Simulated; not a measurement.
# 3 N2 + 3 C2H6 in a periodic box: molecular dynamics, part 3 of 3

Aim: see how the packed molecules move, order and perhaps react. The start is relaxed first. Runs: 20 steps of 0.75 fs under a Langevin thermostat at 500 K; 30 steps of 0.5 fs under a Langevin thermostat at 500 K. The molecules were packed at random to 0.643 g/cm³.

DFT r2SCAN, plane waves, PAW, scalar-relativistic, no spin polarisation.

## 11. Positions and forces

Extended XYZ, with forces in eV/Å:

```xyz
30
Lattice="7.663 0.000 0.000 0.000 7.663 0.000 0.000 0.000 7.663" Properties=species:S:1:pos:R:3:forces:R:3 pbc="T T T" time_fs=5.0 T=366 dE=0.1004
N     2.657    3.450    8.807    0.866   -0.128   -1.061
N     3.350    3.355    7.955   -0.895    0.141    1.068
N     5.041    6.877    5.707   -1.043   -1.074   -1.695
N     4.525    6.350    4.878    1.080    1.074    1.695
N     5.524    1.666    2.195   -1.447    0.097   -2.915
N     5.998    1.617    3.157    1.435   -0.168    2.905
C     1.398    4.093    4.958   -1.039   -1.564   -1.032
C    -0.036    4.137    5.659    3.216    0.307   -0.223
H     1.766    3.079    4.661   -0.464    0.297    0.758
H     1.284    4.513    3.938    0.391    0.605    0.761
H     2.178    4.524    5.580   -0.097    0.404   -0.274
H    -0.109    5.194    5.804   -0.876    0.738    0.136
H    -0.779    3.755    4.988   -0.528   -0.338    0.170
H     0.067    3.714    6.660   -0.572   -0.441   -0.285
C     6.355    4.725    1.854   -0.484   -0.632    0.491
C     6.894    6.059    1.625   -0.798    2.931    0.547
H     6.190    4.245    0.907   -0.444   -0.492   -0.330
H     7.106    4.158    2.382   -0.020   -0.499    0.352
H     5.443    4.814    2.443   -0.104   -0.554   -0.036
H     7.062    6.588    2.631    0.217   -0.566   -1.555
H     7.759    5.984    1.007    0.981    0.337   -0.057
H     6.179    6.712    1.045    0.547   -0.548    0.584
C     2.688    7.279    1.925   -2.885    0.191    0.541
C     2.421    7.380    0.421   -0.796    0.224    0.162
H     2.554    8.246    2.421    0.480    0.157   -0.245
H     1.842    6.705    2.456    1.362    0.342   -0.989
H     3.614    6.857    2.206    1.038   -0.456    0.151
H     2.474    6.418   -0.081   -0.286   -0.258    0.052
H     1.440    7.860    0.220    0.325   -0.601    0.219
H     3.090    8.001   -0.141    0.842    0.475    0.104
30
Lattice="7.663 0.000 0.000 0.000 7.663 0.000 0.000 0.000 7.663" Properties=species:S:1:pos:R:3:forces:R:3 pbc="T T T" time_fs=10.0 T=377 dE=0.0621
N     2.685    3.439    8.833   -0.819    0.064    1.071
N     3.344    3.388    7.973    0.785   -0.040   -1.078
N     5.038    6.873    5.659    0.609    0.581    0.832
N     4.495    6.341    4.884   -0.569   -0.582   -0.829
N     5.522    1.671    2.165    1.402   -0.220    3.139
N     5.979    1.614    3.185   -1.415    0.162   -3.160
C     1.377    4.111    4.943   -0.655    0.082    0.474
C    -0.003    4.133    5.657    0.872    0.971    0.109
H     1.796    3.161    4.718   -0.126   -1.229   -0.152
H     1.341    4.636    4.019   -0.357    0.443   -0.984
H     2.190    4.599    5.446    0.066    0.465    0.906
H    -0.245    5.195    5.840    0.050   -0.372    0.153
H    -0.821    3.774    5.041    0.102   -0.374   -0.133
H    -0.014    3.624    6.630    0.085    0.010   -0.355
C     6.390    4.761    1.870   -1.855   -2.800   -0.517
C     6.903    6.071    1.651    2.196    4.130    0.823
H     6.161    4.332    0.835    0.503   -0.061    1.434
H     7.107    4.145    2.441   -0.425   -0.021   -0.485
H     5.411    4.724    2.388    0.490    0.118   -0.019
H     7.071    6.754    2.554    0.184   -1.436   -0.433
H     7.878    6.026    1.121   -0.638    0.203    0.223
H     6.269    6.776    1.143   -0.579   -0.175   -1.020
C     2.671    7.270    1.912    0.327   -0.107   -0.130
C     2.437    7.359    0.405   -0.156    0.735   -1.613
H     2.542    8.266    2.328    0.528    0.193    0.135
H     1.922    6.709    2.444   -0.452   -0.501   -0.144
H     3.635    6.806    2.220   -0.465    0.632   -0.436
H     2.433    6.418   -0.193    0.232    0.359    0.748
H     1.470    7.837    0.129    0.253   -0.382    0.642
H     3.136    8.064   -0.131   -0.173   -0.849    0.800
30
Lattice="7.663 0.000 0.000 0.000 7.663 0.000 0.000 0.000 7.663" Properties=species:S:1:pos:R:3:forces:R:3 pbc="T T T" time_fs=15.0 T=370 dE=0.1560
N     2.686    3.434    8.860    0.818   -0.003   -1.107
N     3.347    3.427    7.978   -0.851    0.025    1.088
N     5.040    6.877    5.641    0.456    0.440    0.577
N     4.478    6.320    4.895   -0.427   -0.437   -0.578
N     5.531    1.696    2.169    0.169   -0.102    0.442
N     5.956    1.597    3.175   -0.190    0.033   -0.447
C     1.372    4.138    4.951    0.274    0.731   -0.953
C     0.033    4.166    5.642   -2.392   -0.175    0.862
H     1.709    3.101    4.765   -0.036    0.620   -0.038
H     1.381    4.738    3.993   -0.357   -0.980    0.636
H     2.141    4.695    5.503   -0.166   -0.521    0.345
H    -0.344    5.145    5.999    0.597   -0.099   -0.510
H    -0.871    3.716    5.142    1.110    0.538   -0.588
H    -0.077    3.568    6.550    1.000   -0.132    0.276
C     6.395    4.771    1.863   -1.555   -0.534    3.301
C     6.923    6.139    1.662   -0.343    0.678   -0.485
H     6.234    4.265    0.990   -0.299   -1.060   -2.680
H     7.021    4.071    2.442    0.185    0.680    0.015
H     5.384    4.696    2.369    0.980    0.474   -0.292
H     7.196    6.717    2.509   -0.268    0.177    1.435
H     7.874    6.040    1.212    0.847    0.066   -1.220
H     6.258    6.804    1.082    0.326   -0.509   -0.095
C     2.643    7.262    1.910    0.474    0.279   -1.154
C     2.429    7.359    0.370   -1.432   -2.438    1.730
H     2.597    8.294    2.243   -0.238    0.043    0.526
H     1.931    6.640    2.415   -0.510   -0.053    0.206
H     3.623    6.898    2.210    0.186   -0.110   -0.308
H     2.357    6.423   -0.196    0.508   -0.201    0.418
H     1.473    7.774    0.175   -0.855    0.889   -0.086
H     3.165    7.939   -0.028    1.990    1.677   -1.314
```

Reading of run 2. Against a set 500 K the second half averages 352 K with a spread of 22 K (in equilibrium 30 atoms would scatter by about 75 K, over a far longer run). Over the second half H atoms stand 0.2 Å (root mean square) from where they began, and the farthest move is 0.4 Å.

## 12. Outcome

What follows sums up all 3 parts.

| quantity | value |
| --- | --- |
| relaxation of the start | 11 moves, 1.474 eV lower |
| run 1: length | 20 steps of 0.75 fs |
| run 1: temperature, first and last step | 483 and 429 K |
| run 1: temperature, second half | mean 364 K, from 230 to 448 K |
| run 1: potential energy, second half | +31 meV/atom from this run's first step |
| run 1: mean square displacement, second half | H 0.030, N 0.007, C 0.005 Å² |
| run 2: length | 30 steps of 0.5 fs |
| run 2: temperature, first and last step | 483 and 370 K |
| run 2: temperature, second half | mean 352 K, from 308 to 385 K |
| run 2: potential energy, second half | +7 meV/atom from this run's first step |
| run 2: mean square displacement, second half | H 0.036, C 0.005, N 0.005 Å² |

In words: Mean temperatures of the second halves: 364 K, 352 K. In the last run: over the second half H atoms stand 0.2 Å (root mean square) from where they began, and the farthest move is 0.4 Å. 15 fs on 30 atoms is far too short and small for converged averages. The nuclei move classically, without zero-point motion, which matters most for hydrogen. The settings are cheap ones for dynamics (low accuracy level or one k-point).

Wall-clock times with 30 atoms in the input: r2SCAN relaxation, 4.4 min; r2SCAN dynamics run (2 runs), 6 to 8.5 min each. They ran on one thread of Arm Neoverse V2. Launch command: `dft run input.yaml --threads 1 --pin off --max-ram 3072MiB --backend cpu --events-out ev --progress --plain --runs-dir out`. The times give a sense of scale, and aren't a controlled comparison. The hosts were shared, and the program was a development build.
